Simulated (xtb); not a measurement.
# C2H6PSi2 (SMILES [C]#C[SiH2]P[SiH3]) at GFN2-xTB

Aim: the electronic atomisation energy of C2H6PSi2 at GFN2-xTB, from 5 runs. 

The results are computed with xtb 6.7.1.

11 further runs of the same task are left out: 11 set aside as unsound or not needed.

## (1) The structure to begin with

C2H6PSi2 has 11 atoms, charge 0, and is taken as a doublet. As SMILES, `[C]#C[SiH2]P[SiH3]`. The coordinates come from a GFN2-xTB relaxation. This is one conformer, not always the lowest.

Bond lengths: C1–C2 1.207 Å, C2–Si3 1.857 Å, Si3–P4 2.248 Å, P4–Si5 2.238 Å, Si3–H6 1.466 Å, Si3–H7 1.466 Å, P4–H8 1.379 Å, Si5–H9 1.463 Å, Si5–H10 1.460 Å, Si5–H11 1.461 Å. Some angles: C1–C2–Si3 172.2°, C2–Si3–P4 106.2°, Si3–P4–Si5 107.8°, C2–Si3–H6 112.0°, C2–Si3–H7 112.4°, P4–Si3–H6 107.2°, P4–Si3–H7 106.5°, Si3–P4–H8 97.1°, Si5–P4–H8 96.8°, P4–Si5–H9 105.4°.

## (2) Energy and gradient at GFN2-xTB

The input, geom.xyz:

```xyz
11
start
C     -1.27558000     2.70324000     0.24604000
C     -0.60287000     1.90208000    -0.35554000
Si     0.40908000     0.82467000    -1.47888000
P      1.16854000    -0.86801000    -0.20923000
Si    -0.46094000    -1.44182000     1.21336000
H      1.58011000     1.53050000    -2.00756000
H     -0.39400000     0.21729000    -2.54451000
H      1.89721000    -0.10310000     0.67729000
H      0.17220000    -2.32368000     2.19381000
H     -1.05507000    -0.27735000     1.86334000
H     -1.43869000    -2.16382000     0.40189000
```

Launch:

```bash
$ xtb geom.xyz --gfn 2 --grad --json -u 1 > out.txt
```

Standard output:

```text
* xtb version 6.7.1
[...]
          :  # basis functions                  44          :
[...]
          :  # electrons                        27          :
[...]
          :  Hamiltonian                  GFN2-xTB          :
[...]
          :  net charge                          0          :
          :  unpaired electrons                  1          :
[...]
   *** convergence criteria satisfied after 16 iterations ***
[...]
         ::                     SUMMARY                     ::
         :::::::::::::::::::::::::::::::::::::::::::::::::::::
         :: total energy             -13.139295816207 Eh    ::
         :: gradient norm              0.000487439020 Eh/a0 ::
         :: HOMO-LUMO gap              3.555656239567 eV    ::
         ::.................................................::
         :: SCC energy               -13.333335518753 Eh    ::
         :: -> isotropic ES            0.030348704352 Eh    ::
         :: -> anisotropic ES         -0.002079936905 Eh    ::
         :: -> anisotropic XC          0.005462107790 Eh    ::
         :: -> dispersion             -0.009385940611 Eh    ::
         :: repulsion energy           0.194039702545 Eh    ::
         :: add. restraining           0.000000000000 Eh    ::
         :: total charge               0.000000000000 e     ::
         :::::::::::::::::::::::::::::::::::::::::::::::::::::
[...]
        14        1.0000           -0.3609462              -9.8218 (HOMO)
        15                         -0.2302783              -6.2662 (LUMO)
[...]
     #   Z          covCN         q      C6AA      α(0)
     1   6 C        0.982    -0.133    40.217    10.652
     2   6 C        1.861    -0.120    34.504     9.488
     3  14 Si       3.644     0.499    97.596    18.944
     4  15 P        2.833    -0.401   179.601    24.087
     5  14 Si       3.685     0.468    98.040    18.968
     6   1 H        0.918    -0.059     4.312     3.248
     7   1 H        0.918    -0.073     4.692     3.388
     8   1 H        0.977     0.016     2.780     2.605
     9   1 H        0.918    -0.067     4.524     3.326
    10   1 H        0.919    -0.055     4.225     3.215
    11   1 H        0.919    -0.077     4.829     3.437
[...]
          | TOTAL ENERGY              -13.139295816207 Eh   |
          | GRADIENT NORM               0.000487439020 Eh/α |
          | HOMO-LUMO GAP               3.555656239567 eV   |
           -------------------------------------------------
[...]
```

Standard error:

```text
normal termination of xtb
```

It took 0.059 s on 1 thread of Intel Xeon Platinum 8488C (Sapphire Rapids), shared host.

## (3) The C atom: a single-point energy at GFN2-xTB

The input, struc.xyz:

```xyz
1
C
C      0.00000000     0.00000000     0.00000000
```

Run the same way, it converges to -1.79330 Eh (log not shown).

## (4) The H atom: the energy at GFN2-xTB

The input, coord:

```
$coord angs
     0.0000000     0.0000000     0.0000000  H
$end
```

Run the same way, it converges to -0.39348 Eh (log not shown).

## (5) The P atom: a single-point energy at GFN2-xTB

The input, .CHRG:

```
0
```

The input, .UHF:

```
3
```

The input, coord:

```
$coord angs
     0.0000000     0.0000000     0.0000000  P
$end
```

Launch:

```bash
$ xtb coord --json --gfn 2 > coord.out
```

Standard output:

```text
* xtb version 6.7.1
[...]
          :  # basis functions                  10          :
[...]
          :  # electrons                         5          :
[...]
          :  Hamiltonian                  GFN2-xTB          :
[...]
          :  net charge                          0          :
          :  unpaired electrons                  3          :
[...]
   *** convergence criteria satisfied after 42 iterations ***
[...]
         ::                     SUMMARY                     ::
         :::::::::::::::::::::::::::::::::::::::::::::::::::::
         :: total energy              -2.374178794732 Eh    ::
         :: gradient norm              0.000000000000 Eh/a0 ::
         :: HOMO-LUMO gap              9.639283643159 eV    ::
         ::.................................................::
         :: SCC energy                -2.374178794732 Eh    ::
         :: -> isotropic ES           -0.001481856250 Eh    ::
         :: -> anisotropic ES          0.000000000000 Eh    ::
         :: -> anisotropic XC          0.000000000000 Eh    ::
         :: -> dispersion              0.000000000000 Eh    ::
         :: repulsion energy           0.000000000000 Eh    ::
         :: add. restraining           0.000000000000 Eh    ::
         :: total charge               0.000000000000 e     ::
         :::::::::::::::::::::::::::::::::::::::::::::::::::::
[...]
         4        1.0000           -0.3589905              -9.7686 (HOMO)
         5                         -0.0047533              -0.1293 (LUMO)
[...]
     #   Z          covCN         q      C6AA      α(0)
     1  15 P        0.000     0.000   192.838    25.946
 Mol. C6AA /au·bohr⁶  :        192.838476
 Mol. C8AA /au·bohr⁸  :      10683.200439
 Mol. α(0) /au        :         25.946420
[...]
molecular dipole:
                 x           y           z       tot (Debye)
 q only:        0.000       0.000       0.000
   full:        0.000       0.000       0.000       0.000
molecular quadrupole (traceless):
[...]
          | TOTAL ENERGY               -2.374178794732 Eh   |
          | GRADIENT NORM               0.000000000000 Eh/α |
          | HOMO-LUMO GAP               9.639283643159 eV   |
           -------------------------------------------------
[...]
```

Standard error:

```text
normal termination of xtb
```

Run time: 0.039 s. Hardware: 1 thread of Intel Xeon Platinum 8488C (Sapphire Rapids), shared host.

## (6) The Si atom: a single-point energy at GFN2-xTB

The input, coord:

```
$coord
      0.000000000000      0.000000000000      0.000000000000  si
$end
```

Run the same way, it converges to -1.56961 Eh (log not shown).

## (7) Results

At GFN2-xTB:

| quantity | value |
| --- | --- |
| molecule: total energy | -13.13930 Eh |
| molecule: dipole moment | 1.95 D |
| molecule: HOMO energy (partly filled) | -9.82 eV |
| molecule: LUMO energy | -6.27 eV |
| molecule: dispersion energy | -24.64 kJ/mol |
| molecule: largest force on an atom | 0.016 eV/Å |
| molecule: mean polarisability (D4 model) | 101.4 bohr³ |
| C atom: total energy | -1.79330 Eh |
| C atom: dipole moment | 0.00 D |
| C atom: HOMO energy (partly filled) | -12.88 eV |
| C atom: LUMO energy | -12.88 eV |
| C atom: mean polarisability (D4 model) | 12.3 bohr³ |
| H atom: total energy | -0.39348 Eh |
| H atom: dipole moment | 0.00 D |
| H atom: HOMO energy (partly filled) | -10.71 eV |
| H atom: mean polarisability (D4 model) | 5.0 bohr³ |
| P atom: total energy | -2.37418 Eh |
| P atom: dipole moment | 0.00 D |
| P atom: HOMO energy (partly filled) | -9.77 eV |
| P atom: LUMO energy | -0.13 eV |
| P atom: mean polarisability (D4 model) | 25.9 bohr³ |
| Si atom: total energy | -1.56961 Eh |
| Si atom: dipole moment | 0.00 D |
| Si atom: HOMO energy (partly filled) | -4.84 eV |
| Si atom: LUMO energy | -4.84 eV |
| Si atom: mean polarisability (D4 model) | 38.9 bohr³ |
| electronic atomisation energy | 45.672 eV |

In words: The method runs without spin polarisation, so open shells lack the exchange term that lowers high spin: such energies come out too high. Taking the molecule apart into free atoms costs 45.67 eV (1053 kcal/mol), before zero-point energy and without spin-orbit coupling. Tight-binding and semi-empirical models aren't fitted to free atoms, so this value can be far from the true one.
